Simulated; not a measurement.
# Sb2Pd: the cost of one run

Computed, not measured: unnamed code, DFT, r2SCAN, no spin polarisation, plane waves, PAW.

## Step 1: The cell

Symmetry: Pa-3, No. 205, cubic system. The conventional cell has a = 6.498 Å, b = 6.498 Å, c = 6.498 Å, α = 90.00°, β = 90.00°, γ = 90.00°. Around Pd (site symmetry -3) lie 6 Sb at 2.71 Å. Sb (site symmetry 3) is surrounded by 1 Sb at 2.63 Å and 3 Pd at 2.71 Å.

Structure file:

```xyz
12
Lattice="6.4980 0.0000 0.0000 0.0000 6.4980 0.0000 0.0000 0.0000 6.4980" Properties=species:S:1:pos:R:3 pbc="T T T"
Pd    0.0000    0.0000    0.0000
Pd    3.2490    0.0000    3.2490
Pd    3.2490    3.2490    0.0000
Pd    0.0000    3.2490    3.2490
Sb    2.4898    2.4898    2.4898
Sb    0.7592    4.0081    5.7388
Sb    5.7388    0.7592    4.0081
Sb    4.0081    5.7388    0.7592
Sb    4.0081    4.0081    4.0081
Sb    5.7388    2.4898    0.7592
Sb    0.7592    5.7388    2.4898
Sb    2.4898    0.7592    5.7388
```

It starts from an earlier solution of the starting cell (checkpoint.read).

## Step 2: Relaxing

Input file input.yaml:

```yaml
crystal:
  lattice:
    - [6.497967, 0.0, 0.0]
    - [0.0, 6.497967, 0.0]
    - [0.0, 0.0, 6.497967]
  atoms:
    - { symbol: Pd, position: [0.0, 0.0, 0.0] }
    - { symbol: Pd, position: [0.5, 0.0, 0.5] }
    - { symbol: Pd, position: [0.5, 0.5, 0.0] }
    - { symbol: Pd, position: [0.0, 0.5, 0.5] }
    - { symbol: Sb, position: [0.38317, 0.38317, 0.38317] }
    - { symbol: Sb, position: [0.11683, 0.61683, 0.88317] }
    - { symbol: Sb, position: [0.88317, 0.11683, 0.61683] }
    - { symbol: Sb, position: [0.61683, 0.88317, 0.11683] }
    - { symbol: Sb, position: [0.61683, 0.61683, 0.61683] }
    - { symbol: Sb, position: [0.88317, 0.38317, 0.11683] }
    - { symbol: Sb, position: [0.11683, 0.88317, 0.38317] }
    - { symbol: Sb, position: [0.38317, 0.11683, 0.88317] }
  symmetry: { tolerance: 0.0003 }
kpoints:
  mp_grid: { grid: [4, 4, 4], shift: [0, 0, 0] }
magnetization:
  spin_polarized: false
scf:
  occupations: { method: fermi_dirac, width: 0.05 }
  lower_state_search: "off"
hamiltonian:
  pseudopotentials: { kind: paw }
  xc: r2scan
basis:
  ecutwfc: 500
  fft_grid_basis: typed
relax:
  max_steps: 60
  cell: { p_target: 0.0 }
  f_tol: 0.03
output:
  forces: true
  stress: true
  eigenvalues: true
  bader: true
  populations: true
  elf: true
  write_potential: true
  volumetric_format: npy
  dos:
    e_range: [-12, 8]
    de: 0.05
    projected: { site_lists: { Pd: [Pd], Sb: [Sb] } }
  write_density: true
checkpoint:
  read: saved_state
```

Started as:

```sh
dft run input.yaml --threads 2 --pin off --max-ram 2560MiB --backend cpu --events-out ev --progress --plain --runs-dir out
```

What time and memory should one allow on 2 threads of Arm Neoverse V2, shared host?

About 3 min, with a peak of 1.3 GiB.
